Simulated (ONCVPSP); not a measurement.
# An ONCV potential for bismuth, from input to tests

Task: generate the file, and judge it by its errors in other configurations, its logarithmic derivatives, its ghosts and its cutoff.

The numbers are computed with ONCVPSP 4.0.1.1 (patched build) (LDA (Perdew-Wang 92), scalar-relativistic, spin-unpolarised reference atom).

## 1. Starting point

The settings as typed:

| Quantity | Value |
| --- | --- |
| element | bismuth (Bi, Z = 83) |
| type | optimised norm-conserving Vanderbilt (ONCV) |
| frozen core | [Kr] 4d10 4f14 |
| valence charge | 23 |
| reference configuration | 5s2 5p6 5d10 6s2 6p1 (charge +2) |
| partial waves | 5s+6s: rc 1.55 bohr, ncon 3, nbas 7, qcut 8.6 1/bohr, 2 projectors; 5p+6p: rc 1.70 bohr, ncon 4, nbas 7, qcut 6.5 1/bohr, 2 projectors; 5d: rc 1.30 bohr, ncon 4, nbas 7, qcut 7 1/bohr, local |
| local potential | the d channel |
| core correction | not asked for |

## 2. Generation

Input file Bi.dat:

```
# ATOM AND REFERENCE CONFIGURATION
# atsym  z   nc   nv     iexc    psfile
  Bi 83.00   10    5  -001012      upf
#
#   n    l    f
    1    0    2.00
    2    0    2.00
    2    1    6.00
    3    0    2.00
    3    1    6.00
    3    2   10.00
    4    0    2.00
    4    1    6.00
    4    2   10.00
    4    3   14.00
    5    0    2.00
    5    1    6.00
    5    2   10.00
    6    0    2.00
    6    1    1.00
#
# PSEUDOPOTENTIAL AND OPTIMIZATION
# lmax
    2
#
#   l,   rc,      ep,       ncon, nbas, qcut
    0    1.55    0.00    3    7    8.60
    1    1.70    0.00    4    7    6.50
    2    1.30    0.00    4    7    7.00
#
# LOCAL POTENTIAL
# lloc, lpopt,  rc(5),   dvloc0
    2    5    1.30    0.00
#
# VANDERBILT-KLEINMAN-BYLANDER PROJECTORs
# l, nproj, debl
    0    2    3.30
    1    2    2.00
    2    0    2.50
#
# MODEL CORE CHARGE
# icmod, fcfact, rcfact
    0    0.00    0.00
#
# LOG DERIVATIVE ANALYSIS
# epsh1, epsh2, depsh
   -8.00    5.00    0.04
#
# OUTPUT GRID
# rlmax, drl
    6.00    0.01
#
# TEST CONFIGURATIONS
# ncnf
    4
# nvcnf
#   n    l    f
    5
    5    0    2.00
    5    1    6.00
    5    2   10.00
    6    0    2.00
    6    1    3.00
#
    5
    5    0    2.00
    5    1    6.00
    5    2   10.00
    6    0    2.00
    6    1    2.00
#
    5
    5    0    2.00
    5    1    6.00
    5    2   10.00
    6    0    2.00
    6    1    0.00
#
    5
    5    0    2.00
    5    1    6.00
    5    2   10.00
    6    0    2.00
    6    1    2.50
#
```

Launch:

```sh
$ oncvpsp.x < Bi.dat > Bi.out
```

The output, Bi.out (without the consistency checks and plot data):

```text
ONCVPSP  (Optimized Norm-Conservinng Vanderbilt PSeudopotential)
scalar-relativistic version 4.0.1.1, modified

#   n    l    f        energy (Ha)
    1    0    2.00    -3.3308083E+03
    2    0    2.00    -5.9903447E+02
    2    1    6.00    -5.1260909E+02
    3    0    2.00    -1.4508096E+02
    3    1    6.00    -1.2039921E+02
    3    2   10.00    -9.5600282E+01
    4    0    2.00    -3.3773115E+01
    4    1    6.00    -2.5686003E+01
    4    2   10.00    -1.6449743E+01
    4    3   14.00    -6.2719175E+00
    5    0    2.00    -6.4569379E+00
    5    1    6.00    -4.1754123E+00
    5    2   10.00    -1.6434740E+00
    6    0    2.00    -1.1436065E+00
    6    1    1.00    -7.1819985E-01

Reference configufation results
  iterations    24
  all-electron total energy (Ha)   -2.15184395D+04

Begin loop to  construct optimized pseudo wave functions
and semi-local pseudopoentials for all angular momenta

Calculating optimized projector #   1

 for l=   0

    Fraction of norm inside rc  0.987893
    Optimizing pswf for qcut=   8.60 a_B^-1,  ecut=  36.96 Ha
    Residual kinetic energy error=  8.39D-07 Ha

    Energy error per electron        Cutoff
         Ha          eV             Ha
         0.01000     0.27211       17.17
         0.00100     0.02721       24.24
         0.00010     0.00272       29.02
         0.00001     0.00027       32.63

Calculating optimized projector #   2

 for l=   0

    Fraction of norm inside rc  0.206275
    Optimizing pswf for qcut=   8.60 a_B^-1,  ecut=  36.96 Ha
    Residual kinetic energy error=  2.47D-06 Ha

    Energy error per electron        Cutoff
         Ha          eV             Ha
         0.01000     0.27211       17.93
         0.00100     0.02721       25.43
         0.00010     0.00272       30.58
         0.00001     0.00027       34.43

Calculating optimized projector #   1

 for l=   1

    Fraction of norm inside rc  0.977980
    Optimizing pswf for qcut=   6.50 a_B^-1,  ecut=  21.16 Ha
    Residual kinetic energy error=  1.37D-04 Ha

    Energy error per electron        Cutoff
         Ha          eV             Ha
         0.01000     0.27211       15.34
         0.00100     0.02721       18.53
         0.00010     0.00272       22.83
         0.00001     0.00027       47.30

Calculating optimized projector #   2

 for l=   1

    Fraction of norm inside rc  0.120008
    Optimizing pswf for qcut=   6.50 a_B^-1,  ecut=  21.16 Ha
    Residual kinetic energy error=  3.51D-05 Ha

    Energy error per electron        Cutoff
         Ha          eV             Ha
         0.01000     0.27211       12.91
         0.00100     0.02721       16.65
         0.00010     0.00272       19.73
         0.00001     0.00027       40.76

Calculating optimized projector #   1

 for l=   2

    Fraction of norm inside rc  0.624486
    Optimizing pswf for qcut=   6.99 a_B^-1,  ecut=  24.42 Ha
    Residual kinetic energy error=  1.86D-03 Ha

    Energy error per electron        Cutoff
         Ha          eV             Ha
         0.01000     0.27211       20.80
         0.00100     0.02721       26.21
         0.00010     0.00272       47.90
         0.00001     0.00027       84.80

Construct Vanderbilt / Kleinmman-Bylander projectors

B matrix Hermiticity error, ll=   0
   1   2    1.5399E-03

  Orthonormal projector coefficients  8.6604E+00  1.3319E+00

B matrix Hermiticity error, ll=   1
   1   2    6.7525E-04

  Orthonormal projector coefficients  5.4050E+00  9.2041E-01

Pseudoatom total energy -215.702622

Diagnostic tests using Vanderbilt-Kleinman-Bylander pseudopotentials
  1 or more projectors used as specified by nproj input data

   l    rcore       rmatch      e in        delta e   norm test  slope test

   0   1.5541243   1.6013109  -6.4569379   0.0000218   1.0001335   1.0000941
   0   1.5541243   1.6013109  -1.1436065   0.0000200   1.0001329   1.0000387

   1   1.7000256   1.7516421  -4.1754123   0.0000214   1.0000807   1.0000696
   1   1.7000256   1.7516421  -0.7181999   0.0000149   1.0001016   1.0000549

   2   1.3066050   1.3462763  -1.6434740  -0.0000122   0.9999992   1.0000247

 Testing for bound ghosts
   n   l    E NL Schr. Eq   E Basis Diag.   E Cutoff

   1   0       -6.456916       -6.456917     79.51
   2   0       -1.143587       -1.136876     79.51

   2   1       -4.175391       -4.175391     78.04
   3   1       -0.718185       -0.700614     78.04

 Testing for highly-localized positive-energy ghosts
       l    <radius>/rc     E Basis Diag.   E Cutoff

Test configuration 0

   n   l     f        eae           eps        diff
   1   0  2.0000-3330.80829073
   2   0  2.0000 -599.03446842
   2   1  6.0000 -512.60908759
   3   0  2.0000 -145.08096191
   3   1  6.0000 -120.39921226
   3   2 10.0000  -95.60028234
   4   0  2.0000  -33.77311502
   4   1  6.0000  -25.68600307
   4   2 10.0000  -16.44974295
   4   3 14.0000   -6.27191748
   5   0  2.0000   -6.45693788   -6.45691612    2.18D-05
   5   1  6.0000   -4.17541226   -4.17539091    2.14D-05
   5   2 10.0000   -1.64347395   -1.64348614   -1.22D-05
   6   0  2.0000   -1.14360653   -1.14358653    2.00D-05
   6   1  1.0000   -0.71819985   -0.71818499    1.49D-05

    Total energies and differences
      AE_ref= -2.15184395D+04  AE_tst= -2.15184395D+04  dif=  0.00D+00
      PS_ref= -2.15702622D+02  PS_tst= -2.15702622D+02  dif= -5.68D-14
      PSP excitation error=  5.68D-14

Test configuration 1

   n   l     f        eae           eps        diff
   1   0  2.0000-3330.15245566
   2   0  2.0000 -598.38156257
   2   1  6.0000 -511.95593054
   3   0  2.0000 -144.42885564
   3   1  6.0000 -119.74708189
   3   2 10.0000  -94.94825476
   4   0  2.0000  -33.12155303
   4   1  6.0000  -25.03450823
   4   2 10.0000  -15.79836772
   4   3 14.0000   -5.62067486
   5   0  2.0000   -5.80742995   -5.80626975    1.16D-03
   5   1  6.0000   -3.52647088   -3.52597570    4.95D-04
   5   2 10.0000   -0.99915966   -0.99917375   -1.41D-05
   6   0  2.0000   -0.54235648   -0.54228751    6.90D-05
   6   1  3.0000   -0.17524314   -0.17522416    1.90D-05

    Total energies and differences
      AE_ref= -2.15184395D+04  AE_tst= -2.15193107D+04  dif= -8.71D-01
      PS_ref= -2.15702622D+02  PS_tst= -2.16574214D+02  dif= -8.72D-01
      PSP excitation error=  3.63D-04

Test configuration 2

   n   l     f        eae           eps        diff
   1   0  2.0000-3330.45571486
   2   0  2.0000 -598.68382198
   2   1  6.0000 -512.25827829
   3   0  2.0000 -144.73086746
   3   1  6.0000 -120.04910291
   3   2 10.0000  -95.25023556
   4   0  2.0000  -33.42340993
   4   1  6.0000  -25.33634686
   4   2 10.0000  -16.10016945
   4   3 14.0000   -5.92243802
   5   0  2.0000   -6.10871166   -6.10790711    8.05D-04
   5   1  6.0000   -3.82762216   -3.82727442    3.48D-04
   5   2 10.0000   -1.29879103   -1.29880049   -9.45D-06
   6   0  2.0000   -0.82506670   -0.82500199    6.47D-05
   6   1  2.0000   -0.43042884   -0.43040140    2.74D-05

    Total energies and differences
      AE_ref= -2.15184395D+04  AE_tst= -2.15190113D+04  dif= -5.72D-01
      PS_ref= -2.15702622D+02  PS_tst= -2.16274672D+02  dif= -5.72D-01
      PSP excitation error=  2.50D-04

Test configuration 3

   n   l     f        eae           eps        diff
   1   0  2.0000-3331.20036166
   2   0  2.0000 -599.42357695
   2   1  6.0000 -512.99844150
   3   0  2.0000 -145.46915157
   3   1  6.0000 -120.78742265
   3   2 10.0000  -95.98841027
   4   0  2.0000  -34.16062510
   4   1  6.0000  -26.07342650
   4   2 10.0000  -16.83702985
   4   3 14.0000   -6.65904373
   5   0  2.0000   -6.84186917   -6.84312218   -1.25D-03
   5   1  6.0000   -4.55951036   -4.56002519   -5.15D-04
   5   2 10.0000   -2.02264980   -2.02268097   -3.12D-05
   6   0  2.0000   -1.48745456   -1.48754041   -8.58D-05

    Total energies and differences
      AE_ref= -2.15184395D+04  AE_tst= -2.15175682D+04  dif=  8.71D-01
      PS_ref= -2.15702622D+02  PS_tst= -2.14830879D+02  dif=  8.72D-01
      PSP excitation error= -4.34D-04

Test configuration 4

   n   l     f        eae           eps        diff
   1   0  2.0000-3330.29699370
   2   0  2.0000 -598.52570976
   2   1  6.0000 -512.10011311
   3   0  2.0000 -144.57291266
   3   1  6.0000 -119.89114279
   3   2 10.0000  -95.09229855
   4   0  2.0000  -33.26555778
   4   1  6.0000  -25.17850712
   4   2 10.0000  -15.94235327
   4   3 14.0000   -5.76464718
   5   0  2.0000   -5.95124454   -5.95021390    1.03D-03
   5   1  6.0000   -3.67025155   -3.66981000    4.42D-04
   5   2 10.0000   -1.14236215   -1.14237343   -1.13D-05
   6   0  2.0000   -0.67829933   -0.67822870    7.06D-05
   6   1  2.5000   -0.29793883   -0.29791392    2.49D-05

    Total energies and differences
      AE_ref= -2.15184395D+04  AE_tst= -2.15191929D+04  dif= -7.53D-01
      PS_ref= -2.15702622D+02  PS_tst= -2.16456384D+02  dif= -7.54D-01
      PSP excitation error=  3.22D-04
```

It took 4.5 s on 1 thread of Neoverse-N1, shared host.

Partial waves on a coarse radial grid (AE all-electron, PS pseudo):

```
r (bohr)    5s AE   5s PS
   0.085   0.1763  0.1940
   0.170   0.2518  0.3850
   0.255  -0.6116  0.5687
   0.340  -0.6761  0.7395
   0.425  -0.1348  0.8898
   0.510   0.5051  1.0114
   0.595   0.9854  1.0967
   0.680   1.2488  1.1403
   0.765   1.3277  1.1402
   0.850   1.2817  1.0991
   0.935   1.1634  1.0230
   1.020   1.0128  0.9212
   1.105   0.8557  0.8044
   1.190   0.7072  0.6830
   1.275   0.5747  0.5656
   1.360   0.4610  0.4586
   1.445   0.3660  0.3656
   1.530   0.2882  0.2882
   1.615   0.2254  0.2253
   1.700   0.1752  0.1752
   1.785   0.1356  0.1356
   1.870   0.1046  0.1045
   1.955   0.0803  0.0803
   2.040   0.0616  0.0615
   2.125   0.0470  0.0470
   2.210   0.0359  0.0359
```

## 3. Transferability, from the output's test configurations

Excitation and ionisation energies from 5s2 5p6 5d10 6s2 6p1, with the error of the potential.

```csv
valence configuration,charge,ΔE all-electron (eV),error AE − PS (meV)
5s2 5p6 5d10 6s2 6p3,0,-23.707,+9.9
5s2 5p6 5d10 6s2 6p2,+1,-15.559,+6.8
5s2 5p6 5d10 6s2 6p0,+3,23.710,-12
5s2 5p6 5d10 6s2 6p2.5,+0.5,-20.502,+8.8
```

## 4. Scattering by logarithmic derivatives

Taken from the files of the generation run. The phase is arctan(r·R′/R) of the radial function R, unwrapped, with energies in Ha. A pole is an energy at which the radial function vanishes at the test radius. The pseudo phase is shifted by a multiple of π to meet the all-electron one at the reference energy. Levels narrower than the energy grid can be missing from the poles. The last column is the largest difference on the grid between −0.5 and +0.5 Ha.

| channel | radius (bohr) | reference (Ha) | poles AE | poles PS | window around the reference with phases within 0.05 rad (Ha) | largest difference near zero (rad) |
| --- | --- | --- | --- | --- | --- | --- |
| s | 1.57 | -1.14 | -6.26, 4.64 | -6.26, 4.73 | the whole range | 0.001 |
| p | 1.72 | -0.72 | -3.95, 4.77 | -3.95, 4.90 | the whole range | 0.001 |
| d | 1.32 | -1.64 | 1.05 | 0.99 | below 4.3 | 0.003 |

Phases (rad) along the scan:

```
E (Ha)    d AE    d PS    p AE    p PS
 -7.96   1.272   1.270   1.361   1.361
 -7.24   1.242   1.239   1.340   1.340
 -6.52   1.200   1.198   1.309   1.309
 -5.80   1.142   1.139   1.256   1.257
 -5.08   1.052   1.048   1.115   1.116
 -4.36   0.897   0.891  -0.877  -0.877
 -3.64   0.583   0.575  -1.686  -1.686
 -2.92  -0.071  -0.078  -1.817  -1.817
 -2.20  -0.799  -0.800  -1.929  -1.928
 -1.48  -1.175  -1.175  -2.098  -2.098
 -0.76  -1.359  -1.360  -2.469  -2.469
 -0.04  -1.466  -1.468  -3.344  -3.343
  0.68  -1.540  -1.544  -4.088  -4.086
  1.40  -1.597  -1.603  -4.379  -4.377
  2.12  -1.647  -1.657  -4.514  -4.512
  2.84  -1.697  -1.713  -4.593  -4.590
  3.56  -1.752  -1.778  -4.647  -4.643
  4.28  -1.819  -1.866  -4.688  -4.683
  5.00  -1.913  -2.005  -4.723  -4.717
```

## 5. Convergence and ghost test

From the same output: the cutoffs (Ha) at which the residual kinetic energy of the hardest occupied pseudo-wave falls to 1 and 0.1 mHa per electron are 26 Ha and 48 Ha.

The program's own ghost test: no bound ghost flagged; no localised positive-energy state flagged.

Cutoff (Ha) at which the first wave of each channel reaches a given error (Ha per electron):

```
  error     s     p     d
1.0e-02  17.2  15.3  20.8
3.2e-03  21.3  17.0  23.2
1.0e-03  24.2  18.5  26.2
3.2e-04  26.7  20.0  37.6
1.0e-04  29.0  22.8  47.9
3.2e-05  30.9  35.7  75.0
1.0e-05  32.6  47.3  84.8
```

## 6. Results

```
                                                quantity                              value
  cutoffs for 1 and 0.1 mHa per electron, occupied waves                    26 Ha and 48 Ha
                                            bound ghosts                         none found
                                          GHOST(+) flags                 none at low energy
                            largest test error (AE − PS)  -12 meV, for 5s2 5p6 5d10 6s2 6p0
largest phase difference near zero energy, channels read                          0.003 rad
```

The worst unpolarised test, 5s2 5p6 5d10 6s2 6p0, is off by 12 meV on 23.7 eV; by total energies transferability rates as good. By its cutoff, 26 Ha for the looser tolerance, it is of middling hardness. It is free of bound ghosts as far as tested. Near zero energy the phases of the channels with partial waves agree within 0.003 rad. Note that the frozen 4f shell (-171 eV) lies hardly deeper, if at all, than the valence 5s shell (-176 eV). These are tests on the free atom; a crystal test is still owed.
